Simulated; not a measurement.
# Hf3Cd: a trial structure relaxed, part 2 of 2

Where does Hf3Cd go from the start given, Cu3Au (L1_2) type (Pm-3m, No. 221)?

DFT PBE, scalar-relativistic, plane waves, PAW. The steps go on from the part before.

### Step 4. Full relaxation

input.yaml reads:

```yaml
crystal:
  lattice:
    - [4.4257273721, 0.0, 0.0]
    - [0.0, 4.4257273721, 0.0]
    - [0.0, 0.0, 4.4257273721]
  atoms:
    - { symbol: Hf, position: [0.0, 0.5, 0.5] }
    - { symbol: Hf, position: [0.5, 0.0, 0.5] }
    - { symbol: Hf, position: [0.5, 0.5, 0.0] }
    - { symbol: Cd, position: [0.0, 0.0, 0.0] }
basis:
  ecutwfc: 420
kpoints:
  mp_grid: { grid: [10, 10, 10] }
hamiltonian:
  xc: pbe
scf:
  occupations: { method: gaussian, width: 0.1 }
output:
  forces: true
  stress: true
  eigenvalues: true
relax:
  adjacent_minimum: "off"
  f_tol: 0.01
  max_steps: 80
  cell: { stress_tol: 0.05 }
```

Run with:

```console
$ dft run input.yaml --threads 1 --pin off --max-ram 2560MiB --backend cpu --events-out ev --progress --plain --runs-dir out
```

Standard output (excerpt; [...] marks lines left out):

```text
Warning: RAYON_NUM_THREADS=1 ignored (pool sized by the plan → 1); use --threads N
[...]
Pseudopotentials: kind: paw
Pseudopotential: Hf, paw, valence charge 26, recommended cutoff 420 eV (normal), Hf.paw
Pseudopotential: Cd, paw, valence charge 20, recommended cutoff 420 eV (normal), Cd.paw
Functional definition: PBE
[...]
Crystal: 4 atoms, lattice volume = 86.687 Å³
Basis set: ecut = 420 eV, 1743 PW (Γ), exchange–correlation on 60×60×60 points (8 copies of the dense FFT grid, shifted against one another)
Bands: 59, of which v1, the nominal top of the filled ones, is band 49 counted from 1 (48 counted from 0)
Symmetry: 48 space group operations
Space group: Pm-3m (ITA 221), of the structure as read, at distance tolerance 4.4e-5 Å
k-points: 56 of 1000
[...]
SCF iter   1: F=—  HF=-55418.527371 eV  |F-HF|=—  |Δ(HF+E_count)|=         —  Δρ=2.09e-3  dr2=5.45e-3  ethr=1.77e-3  ⟨swp⟩=4.8  Hψ=9573  notcnv=0  defer=6
[...]
       -0.002224       0.000000       0.000000
        0.000000      -0.002224       0.000000
        0.000000       0.000000      -0.002224
  P = ⅓ Tr σ = -0.0022 GPa (-0.022 kbar)
--- Band table (eV; the first three rows and the last of 56) ---
[...]
--- Relaxed structure (3 steps of the walk, 2 accepted, 1 SCFs on fresh bases) ---
  F+E_penalty+E_count = -55418.52712396 eV   max|allowed force component| = 7.231e-29 eV/Å   (the final SCF, on the basis selected at the relaxed cell)
  cell:  # Å, volume = 86.3972 Å³
    - [4.4207906434595285, -6.419766481290786e-35, -9.62964972193618e-35]
    - [-3.209883240645393e-35, 4.4207906434595285, 0.0]
    - [-9.62964972193618e-35, 0.0, 4.4207906434595285]
  atoms:
    - { symbol: Hf, position: [-6.926068831497411e-47, 0.49999999999999994, 0.49999999999999994] }
    - { symbol: Hf, position: [0.49999999999999994, 3.7111337999630137e-48, 0.49999999999999994] }
    - { symbol: Hf, position: [0.49999999999999994, 0.49999999999999994, -8.232115307083963e-49] }
    - { symbol: Cd, position: [-4.9472745752719035e-47, 8.657730506725829e-48, 1.2368186438179759e-47] }
```

Run time: 71 s. Hardware: 1 thread of Arm Neoverse V1, shared host; peak memory 0.5 GiB.

Relaxation path:

```
step  energy from step 1 (eV/cell)  largest force component (eV/Å)  pressure (GPa)  volume (Å³)
   1                        0.0000                          0.0000           -0.34        86.69
   2                        0.0001                          0.0000            0.48        85.99
   3                       -0.0004                          0.0000            0.00        86.40
   4                       -0.0003                          0.0000            0.00        86.40
```

Step 1 is the start. Step 4 repeats the geometry before it on a plane-wave basis chosen anew for that cell, so its energy need not be comparable with the rows above. Step 2 was tried and not accepted.

|  | before | after | change |
| --- | --- | --- | --- |
| a (Å) | 4.426 | 4.421 | -0.1 % |
| b (Å) | 4.426 | 4.421 | -0.1 % |
| c (Å) | 4.426 | 4.421 | -0.1 % |
| volume (Å³/atom) | 21.67 | 21.60 | -0.3 % |
| shortest distance (Å) | 3.129 | 3.126 | -0.1 % |
| space group (0.01 Å) | Pm-3m | Pm-3m | same |

Forces and stress were held to the start's 48 operations: a distortion of lower symmetry was not tested.

### Step 5. Results

The summary covers parts 1 to 2. Changes of volume or cell count from the first structure of part 1.

Formation energies count from the elements, computed with the same settings in runs not shown here.

| quantity | value |
| --- | --- |
| cell | a = 4.421 Å, b = 4.421 Å, c = 4.421 Å, α = 90.00°, β = 90.00°, γ = 90.00° |
| space group | Pm-3m (No. 221) |
| volume | 21.60 Å³/atom |
| gap on the mesh | none (metal) |
| formation energy from the elements | +0.004 eV/atom |

In words: The space group stayed Pm-3m, and from the first guess the volume went from 20.17 to 21.60 Å³/atom. Its formation energy is near zero. The runs treat Hf without spin-orbit coupling.
